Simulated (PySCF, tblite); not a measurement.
# C₄H₈BrN: NMR shieldings, spin-spin couplings, relativistic core levels, part 2 of 3

tblite 0.8.0 and PySCF 2.14.0. Atoms count from 0.

## 7. Relativistic core levels: PBE/pcJ-1 Br:dyall-v2z, spin–orbit

The job: settings as JSON, then the geometry in Å.

```
{"job": {"kind": "hxps", "xc": "PBE", "basis": {"default": "pcJ-1", "Br": "dyall-v2z"}, "rel": "so", "holes": [[3, "3d"]]}, "charge": 0, "multiplicity": 1}
C     -2.455243    -0.679568     0.899347
C     -1.780738     0.459747     0.210428
C     -2.374714     1.594851    -0.175339
Br    -4.203126     1.983463     0.043991
C     -0.302868     0.301752    -0.056889
N      0.425156     0.108302     1.181841
H     -2.588130    -1.521413     0.198327
H     -1.812765    -1.034824     1.718191
H     -3.442137    -0.401621     1.291024
H     -1.832611     2.402325    -0.671836
H      0.045748     1.153740    -0.676075
H     -0.165060    -0.605230    -0.673209
H      0.429321     0.967955     1.727185
H      1.395136    -0.135838     0.999157
```

Method: PBE/pcJ-1 Br:dyall-v2z core ionisation, delta-SCF with one localised hole, X2C with spin-orbit coupling, screened-nuclear two-electron part, Gaussian nuclei, gas phase.

Standard output:

```text
spin-free SCF
coarse grid: 52952 points
cycle   1  E = -2817.6750136398  dE =  3.324e-01  |g| = 6.219e-01  |ddm| = 3.122e+00
cycle   2  E = -2817.5195235836  dE =  1.555e-01  |g| = 9.712e-01  |ddm| = 1.410e+00
cycle   3  E = -2817.7407471312  dE = -2.212e-01  |g| = 2.299e-01  |ddm| = 1.121e+00
cycle   4  E = -2817.7490856011  dE = -8.338e-03  |g| = 1.570e-01  |ddm| = 3.475e-01
cycle   5  E = -2817.7549939322  dE = -5.908e-03  |g| = 3.527e-02  |ddm| = 1.372e-01
cycle   6  E = -2817.7552791860  dE = -2.853e-04  |g| = 1.409e-02  |ddm| = 5.012e-02
cycle   7  E = -2817.7553115418  dE = -3.236e-05  |g| = 2.103e-03  |ddm| = 1.168e-02
cycle   8  E = -2817.7553122151  dE = -6.734e-07  |g| = 1.227e-03  |ddm| = 3.226e-03
final grid: 111880 points
cycle   9  E = -2817.7554138085  dE =  9.143e-07  |g| = 2.608e-03  |ddm| = 5.067e-03
cycle  10  E = -2817.7554090132  dE =  4.795e-06  |g| = 4.978e-03  |ddm| = 8.218e-03
cycle  11  E = -2817.7554153012  dE = -6.288e-06  |g| = 3.268e-04  |ddm| = 5.755e-03
cycle  12  E = -2817.7554153070  dE = -5.793e-09  |g| = 2.578e-04  |ddm| = 3.815e-04
cycle  13  E = -2817.7554153148  dE = -7.848e-09  |g| = 4.694e-05  |ddm| = 1.825e-04
converged SCF energy = -2817.7554153148
two-component SCF
cycle   1  E = -2817.6885026556  dE = -2.818e+03  |FDS-SDF| = 2.196e+01
cycle   2  E = -2817.8336598285  dE = -1.452e-01  |FDS-SDF| = 7.941e-03
cycle   3  E = -2817.8336595367  dE =  2.919e-07  |FDS-SDF| = 2.941e-03
cycle   4  E = -2817.8336587380  dE =  7.986e-07  |FDS-SDF| = 2.685e-03
cycle   5  E = -2817.8336598359  dE = -1.098e-06  |FDS-SDF| = 1.231e-03
cycle   6  E = -2817.8336601867  dE = -3.508e-07  |FDS-SDF| = 1.134e-04
cycle   7  E = -2817.8336601896  dE = -2.833e-09  |FDS-SDF| = 5.326e-05
converged, E = -2817.8336601896

Field gradients (au) and densities at the nuclei (bohr^-3)
atom        Vxx        Vyy        Vzz        centre      nuclear mean
  0 C     -0.0080    -0.0749     0.0829        126.011        126.009
  1 C     -0.0650    -0.1744     0.2394        126.189        126.187
  2 C     -0.0282    -0.2843     0.3125        126.238        126.236
  3 Br    -3.4351    -4.2566     7.6918      40852.054      40792.121
  4 C     -0.0396    -0.1273     0.1669        126.020        126.018
  5 N      0.4727     0.6465    -1.1192        204.744        204.739
  6 H     -0.1352    -0.1464     0.2817          0.474          0.474
  7 H     -0.1370    -0.1422     0.2792          0.474          0.474
  8 H     -0.1358    -0.1484     0.2842          0.478          0.478
  9 H     -0.1304    -0.1663     0.2967          0.477          0.477
 10 H     -0.1262    -0.1375     0.2637          0.487          0.487
 11 H     -0.1294    -0.1409     0.2703          0.484          0.484
 12 H     -0.1563    -0.2214     0.3777          0.485          0.485
 13 H     -0.1586    -0.2248     0.3835          0.485          0.485
without picture change
  3 Br                           7.9498                     66306.689

Core orbital energies (eV)
atom   shell        mean    spread
  3 Br 1s       -13300.727   0.000
  3 Br 2s        -1729.968   0.000
  3 Br 3s         -236.641   0.000
  3 Br 4s          -20.028   0.000
  3 Br 2p1/2     -1557.423   0.000
  3 Br 2p3/2     -1510.409   0.079
  3 Br 3p1/2      -176.742   0.000
  3 Br 3p3/2      -169.934   0.249
  3 Br 3d3/2       -66.131   0.254
  3 Br 3d5/2       -65.072   0.342

hole in 3d5/2 of atom 3
cycle   1  E = -2814.6805787941  dE = -2.815e+03  |FDS-SDF| = 2.213e+00
cycle   2  E = -2814.2331177708  dE =  4.475e-01  |FDS-SDF| = 2.942e+00
cycle   3  E = -2814.8791105675  dE = -6.460e-01  |FDS-SDF| = 8.078e-01
cycle   4  E = -2815.0223973719  dE = -1.433e-01  |FDS-SDF| = 3.512e-01
cycle   5  E = -2815.0503942551  dE = -2.800e-02  |FDS-SDF| = 1.043e-01
cycle   6  E = -2815.0531110371  dE = -2.717e-03  |FDS-SDF| = 2.901e-02
cycle   7  E = -2815.0533042145  dE = -1.932e-04  |FDS-SDF| = 8.101e-03
cycle   8  E = -2815.0533213880  dE = -1.717e-05  |FDS-SDF| = 2.563e-03
cycle   9  E = -2815.0533228744  dE = -1.486e-06  |FDS-SDF| = 6.139e-04
cycle  10  E = -2815.0533230308  dE = -1.564e-07  |FDS-SDF| = 1.284e-04
cycle  11  E = -2815.0533230292  dE =  1.598e-09  |FDS-SDF| = 6.931e-05
converged, E = -2815.0533230292

Core binding energies (eV)
atom   line    delta-SCF   -orbital   splitting
  3 Br 3d5/2      75.593      65.07     1.059
```

Run time: 2.7 min. Hardware: 1 thread of Intel Xeon at 2.50GHz, shared host; peak memory 1.3 GiB.

From this job:

| quantity | value |
| --- | --- |
| energy from spin-orbit coupling | -0.0782 Eh |

## 8. NMR shieldings: PBE/pcJ-1 Br:dyall-v2z, non-relativistic

The job, as its differences from that of step 7:

```diff
@@ -1,2 +1,2 @@
-{"job": {"kind": "hxps", "xc": "PBE", "basis": {"default": "pcJ-1", "Br": "dyall-v2z"}, "rel": "so", "holes": [[3, "3d"]]}, "charge": 0, "multiplicity": 1}
+{"job": {"kind": "hnmr", "xc": "PBE", "basis": {"default": "pcJ-1", "Br": "dyall-v2z"}, "rel": "nr"}, "charge": 0, "multiplicity": 1}
 C     -2.455243    -0.679568     0.899347
```

Method: PBE/pcJ-1 Br:dyall-v2z GIAO NMR shielding, non-relativistic, Gaussian nuclei, gas phase.

Standard output:

```text
non-relativistic SCF
coarse grid: 52952 points
cycle   1  E = -2785.3684399535  dE = -2.093e+01  |g| = 2.663e+00  |ddm| = 3.188e+00
cycle   2  E = -2785.1765674664  dE =  1.919e-01  |g| = 1.573e+00  |ddm| = 1.533e+00
cycle   3  E = -2785.1475266166  dE =  2.904e-02  |g| = 1.244e+00  |ddm| = 2.119e+00
cycle   4  E = -2785.4399769669  dE = -2.925e-01  |g| = 4.188e-01  |ddm| = 1.521e+00
cycle   5  E = -2785.4823492813  dE = -4.237e-02  |g| = 1.469e-01  |ddm| = 4.719e-01
cycle   6  E = -2785.4868276290  dE = -4.478e-03  |g| = 5.649e-02  |ddm| = 1.727e-01
cycle   7  E = -2785.4875877361  dE = -7.601e-04  |g| = 2.068e-02  |ddm| = 7.789e-02
cycle   8  E = -2785.4876844158  dE = -9.668e-05  |g| = 3.431e-03  |ddm| = 2.121e-02
cycle   9  E = -2785.4876865107  dE = -2.095e-06  |g| = 1.176e-03  |ddm| = 3.765e-03
final grid: 111880 points
cycle  10  E = -2785.4875877877  dE =  3.500e-07  |g| = 1.893e-03  |ddm| = 3.919e-03
cycle  11  E = -2785.4875864450  dE =  1.343e-06  |g| = 3.168e-03  |ddm| = 4.117e-03
cycle  12  E = -2785.4875885442  dE = -2.099e-06  |g| = 2.741e-04  |ddm| = 2.645e-03
cycle  13  E = -2785.4875885620  dE = -1.773e-08  |g| = 2.636e-05  |ddm| = 2.890e-04
cycle  14  E = -2785.4875885622  dE = -1.842e-10  |g| = 1.342e-05  |ddm| = 5.774e-05
converged SCF energy = -2785.4875885622
check of the scalar solution
cycle   1  E = -2785.4875885621  dE = -2.785e+03  |FDS-SDF| = 1.342e-05
cycle   2  E = -2785.4875885621  dE =  9.595e-11  |FDS-SDF| = 2.595e-05
converged, E = -2785.4875885621

Field gradients (au) and densities at the nuclei (bohr^-3)
atom        Vxx        Vyy        Vzz        centre      nuclear mean
  0 C     -0.0080    -0.0751     0.0831        125.432        125.429
  1 C     -0.0669    -0.1751     0.2420        125.609        125.607
  2 C     -0.0295    -0.2837     0.3133        125.654        125.652
  3 Br    -3.2219    -3.9990     7.2208      29281.063      29257.225
  4 C     -0.0394    -0.1273     0.1667        125.440        125.438
  5 N      0.4725     0.6465    -1.1190        203.444        203.438
  6 H     -0.1353    -0.1465     0.2818          0.474          0.474
  7 H     -0.1370    -0.1423     0.2793          0.474          0.474
  8 H     -0.1358    -0.1485     0.2843          0.478          0.478
  9 H     -0.1302    -0.1665     0.2967          0.477          0.477
 10 H     -0.1263    -0.1376     0.2639          0.487          0.487
 11 H     -0.1295    -0.1410     0.2704          0.483          0.483
 12 H     -0.1565    -0.2215     0.3780          0.485          0.485
 13 H     -0.1588    -0.2250     0.3838          0.485          0.485

Core orbital energies (eV)
atom   shell        mean    spread
  3 Br 1s       -13086.337   0.000
  3 Br 2s        -1680.274   0.000
  3 Br 3s         -228.433   0.000
  3 Br 4s          -19.426   0.000
  3 Br 2p        -1514.486   0.120
  3 Br 3p         -170.454   0.383
  3 Br 3d          -67.136   0.377

Shielding tensors (ppm)
atom      isotropic    diamagn.    paramagn.     s11        s22        s33       span
  0 C       163.11      244.02      -80.91     146.24     164.07     179.03      32.78
  1 C        24.71      253.76     -229.04     -86.05      20.28     139.91     225.96
  2 C        56.19      249.27     -193.08     -23.12      89.05     102.63     125.75
  3 Br     2101.61     3122.61    -1021.00    1548.24    2031.37    2725.23    1177.00
  4 C       123.91      244.53     -120.63     105.46     125.54     140.72      35.26
  5 N       220.28      315.27      -94.99     180.34     237.30     243.20      62.86
  6 H        29.91       27.38        2.53      26.32      26.88      36.52      10.20
  7 H        28.45       27.42        1.03      23.02      28.71      33.61      10.59
  8 H        29.06       28.78        0.29      23.41      31.06      32.72       9.32
  9 H        25.31       29.50       -4.19      19.82      26.14      29.95      10.13
 10 H        27.68       32.03       -4.34      22.70      28.16      32.19       9.49
 11 H        28.08       30.76       -2.68      24.73      27.40      32.09       7.36
 12 H        31.48       31.36        0.12      24.94      30.16      39.34      14.40
 13 H        30.70       31.30       -0.60      23.83      27.28      40.99      17.17
```

Run time: 93 s. Hardware: 1 thread of Intel Xeon at 2.50GHz, shared host; peak memory 1.3 GiB.

## 9. Spin-spin couplings: PBE/pcJ-1 Br:dyall-v2z, non-relativistic

The job, as its differences from that of step 8:

```diff
@@ -1,2 +1,2 @@
-{"job": {"kind": "hnmr", "xc": "PBE", "basis": {"default": "pcJ-1", "Br": "dyall-v2z"}, "rel": "nr"}, "charge": 0, "multiplicity": 1}
+{"job": {"kind": "hj", "xc": "PBE", "basis": {"default": "pcJ-1", "Br": "dyall-v2z"}, "rel": "nr", "atoms": [3]}, "charge": 0, "multiplicity": 1}
 C     -2.455243    -0.679568     0.899347
```

With the program's defaults for keys left out, this is: PBE/pcJ-1 Br:dyall-v2z indirect spin-spin coupling, non-relativistic, Gaussian nuclei, gas phase.

Standard output:

```text
non-relativistic SCF
coarse grid: 52952 points
cycle   1  E = -2785.3684399535  dE = -2.093e+01  |g| = 2.663e+00  |ddm| = 3.188e+00
cycle   2  E = -2785.1765674664  dE =  1.919e-01  |g| = 1.573e+00  |ddm| = 1.533e+00
cycle   3  E = -2785.1475266166  dE =  2.904e-02  |g| = 1.244e+00  |ddm| = 2.119e+00
cycle   4  E = -2785.4399769669  dE = -2.925e-01  |g| = 4.188e-01  |ddm| = 1.521e+00
cycle   5  E = -2785.4823492813  dE = -4.237e-02  |g| = 1.469e-01  |ddm| = 4.719e-01
cycle   6  E = -2785.4868276290  dE = -4.478e-03  |g| = 5.649e-02  |ddm| = 1.727e-01
cycle   7  E = -2785.4875877361  dE = -7.601e-04  |g| = 2.068e-02  |ddm| = 7.789e-02
cycle   8  E = -2785.4876844158  dE = -9.668e-05  |g| = 3.431e-03  |ddm| = 2.121e-02
cycle   9  E = -2785.4876865107  dE = -2.095e-06  |g| = 1.176e-03  |ddm| = 3.765e-03
final grid: 111880 points
cycle  10  E = -2785.4875877877  dE =  3.500e-07  |g| = 1.893e-03  |ddm| = 3.919e-03
cycle  11  E = -2785.4875864450  dE =  1.343e-06  |g| = 3.168e-03  |ddm| = 4.117e-03
cycle  12  E = -2785.4875885442  dE = -2.099e-06  |g| = 2.741e-04  |ddm| = 2.645e-03
cycle  13  E = -2785.4875885620  dE = -1.773e-08  |g| = 2.636e-05  |ddm| = 2.890e-04
cycle  14  E = -2785.4875885622  dE = -1.842e-10  |g| = 1.342e-05  |ddm| = 5.774e-05
converged SCF energy = -2785.4875885622
two-component SCF
cycle   1  E = -2785.4875885621  dE = -2.785e+03  |FDS-SDF| = 1.342e-05
cycle   2  E = -2785.4875885620  dE =  1.069e-10  |FDS-SDF| = 2.595e-05
converged, E = -2785.4875885620

Indirect spin-spin couplings
  i        j     bonds      J/Hz   K/1e19 T2/J   anisotropy/Hz
  3  79Br   0  13C    3        3.85        5.07       -17.0
  3  79Br   1  13C    2      -14.19      -18.68       -68.1
  3  79Br   2  13C    1     -166.04     -218.62       149.8
  3  79Br   4  13C    3       -1.08       -1.42        31.0
  3  79Br   5  15N    4       -0.26        0.86        -5.5
  3  79Br   6   1H    4       -0.92       -0.30        10.5
  3  79Br   7   1H    4        0.88        0.29         6.9
  3  79Br   8   1H    4       -0.54       -0.18        -4.6
  3  79Br   9   1H    2       37.15       12.30        34.7
  3  79Br  10   1H    4       -0.96       -0.32         3.0
  3  79Br  11   1H    4        2.11        0.70        11.7
  3  79Br  12   1H    5        0.50        0.17        -1.6
  3  79Br  13   1H    5        1.99        0.66         3.5
```

Run time: 77 s. Hardware: 1 thread of Intel Xeon at 2.50GHz, shared host; peak memory 1.1 GiB.

## 10. NMR shieldings: PBE/pcJ-1 Br:dyall-v2z, spin-free

The job, as its differences from that of step 9:

```diff
@@ -1,2 +1,2 @@
-{"job": {"kind": "hj", "xc": "PBE", "basis": {"default": "pcJ-1", "Br": "dyall-v2z"}, "rel": "nr", "atoms": [3]}, "charge": 0, "multiplicity": 1}
+{"job": {"kind": "hnmr", "xc": "PBE", "basis": {"default": "pcJ-1", "Br": "dyall-v2z"}, "rel": "sf"}, "charge": 0, "multiplicity": 1}
 C     -2.455243    -0.679568     0.899347
```

Level: PBE/pcJ-1 Br:dyall-v2z GIAO NMR shielding, spin-free X2C, Gaussian nuclei, gas phase.

Standard output:

```text
spin-free SCF
coarse grid: 52952 points
cycle   1  E = -2817.6750136398  dE =  3.324e-01  |g| = 6.219e-01  |ddm| = 3.122e+00
cycle   2  E = -2817.5195235836  dE =  1.555e-01  |g| = 9.712e-01  |ddm| = 1.410e+00
cycle   3  E = -2817.7407471312  dE = -2.212e-01  |g| = 2.299e-01  |ddm| = 1.121e+00
cycle   4  E = -2817.7490856011  dE = -8.338e-03  |g| = 1.570e-01  |ddm| = 3.475e-01
cycle   5  E = -2817.7549939322  dE = -5.908e-03  |g| = 3.527e-02  |ddm| = 1.372e-01
cycle   6  E = -2817.7552791860  dE = -2.853e-04  |g| = 1.409e-02  |ddm| = 5.012e-02
cycle   7  E = -2817.7553115418  dE = -3.236e-05  |g| = 2.103e-03  |ddm| = 1.168e-02
cycle   8  E = -2817.7553122151  dE = -6.734e-07  |g| = 1.227e-03  |ddm| = 3.226e-03
final grid: 111880 points
cycle   9  E = -2817.7554138085  dE =  9.143e-07  |g| = 2.608e-03  |ddm| = 5.067e-03
cycle  10  E = -2817.7554090132  dE =  4.795e-06  |g| = 4.978e-03  |ddm| = 8.218e-03
cycle  11  E = -2817.7554153012  dE = -6.288e-06  |g| = 3.268e-04  |ddm| = 5.755e-03
cycle  12  E = -2817.7554153070  dE = -5.793e-09  |g| = 2.578e-04  |ddm| = 3.815e-04
cycle  13  E = -2817.7554153148  dE = -7.848e-09  |g| = 4.694e-05  |ddm| = 1.825e-04
converged SCF energy = -2817.7554153148
check of the scalar solution
cycle   1  E = -2817.7554153148  dE = -2.818e+03  |FDS-SDF| = 4.694e-05
cycle   2  E = -2817.7554153128  dE =  1.971e-09  |FDS-SDF| = 1.004e-04
cycle   3  E = -2817.7554153152  dE = -2.406e-09  |FDS-SDF| = 1.757e-05
converged, E = -2817.7554153152

Field gradients (au) and densities at the nuclei (bohr^-3)
atom        Vxx        Vyy        Vzz        centre      nuclear mean
  0 C     -0.0081    -0.0749     0.0830        126.011        126.009
  1 C     -0.0651    -0.1743     0.2394        126.189        126.187
  2 C     -0.0288    -0.2847     0.3135        126.238        126.236
  3 Br    -3.4390    -4.2614     7.7004      40848.513      40788.580
  4 C     -0.0395    -0.1274     0.1669        126.020        126.018
  5 N      0.4726     0.6466    -1.1192        204.744        204.739
  6 H     -0.1352    -0.1464     0.2817          0.474          0.474
  7 H     -0.1370    -0.1422     0.2792          0.474          0.474
  8 H     -0.1358    -0.1484     0.2842          0.478          0.478
  9 H     -0.1304    -0.1664     0.2967          0.477          0.477
 10 H     -0.1262    -0.1375     0.2637          0.487          0.487
 11 H     -0.1294    -0.1409     0.2703          0.484          0.484
 12 H     -0.1563    -0.2214     0.3777          0.485          0.485
 13 H     -0.1586    -0.2248     0.3835          0.485          0.485
without picture change
  3 Br                           7.9618                     66307.236

Core orbital energies (eV)
atom   shell        mean    spread
  3 Br 1s       -13300.906   0.000
  3 Br 2s        -1730.002   0.000
  3 Br 3s         -236.649   0.000
  3 Br 4s          -20.030   0.000
  3 Br 2p        -1525.820   0.121
  3 Br 3p         -172.165   0.387
  3 Br 3d          -65.499   0.386

Shielding tensors (ppm)
atom      isotropic    diamagn.    paramagn.     s11        s22        s33       span
  0 C       163.27      244.07      -80.80     146.35     164.38     179.07      32.72
  1 C        25.21      253.86     -228.65     -85.30      21.36     139.56     224.86
  2 C        54.14      249.67     -195.53     -24.84      86.56     100.71     125.55
  3 Br     2090.89     3136.57    -1045.68    1505.37    2010.82    2756.47    1251.10
  4 C       123.89      244.60     -120.71     105.43     125.53     140.70      35.27
  5 N       220.22      315.32      -95.10     180.16     237.35     243.16      63.00
  6 H        29.91       27.38        2.53      26.33      26.88      36.52      10.20
  7 H        28.45       27.42        1.02      23.02      28.72      33.60      10.58
  8 H        29.06       28.76        0.30      23.42      31.03      32.72       9.29
  9 H        25.24       29.57       -4.33      19.87      25.99      29.86       9.99
 10 H        27.68       32.04       -4.36      22.70      28.14      32.20       9.50
 11 H        28.07       30.76       -2.69      24.72      27.40      32.09       7.37
 12 H        31.48       31.36        0.12      24.95      30.16      39.33      14.38
 13 H        30.69       31.29       -0.60      23.82      27.29      40.97      17.14
```

It took 1.9 min on 1 thread of Intel Xeon at 2.50GHz, shared host; peak memory 1.3 GiB.

(Part 2 of 3 ends here.)
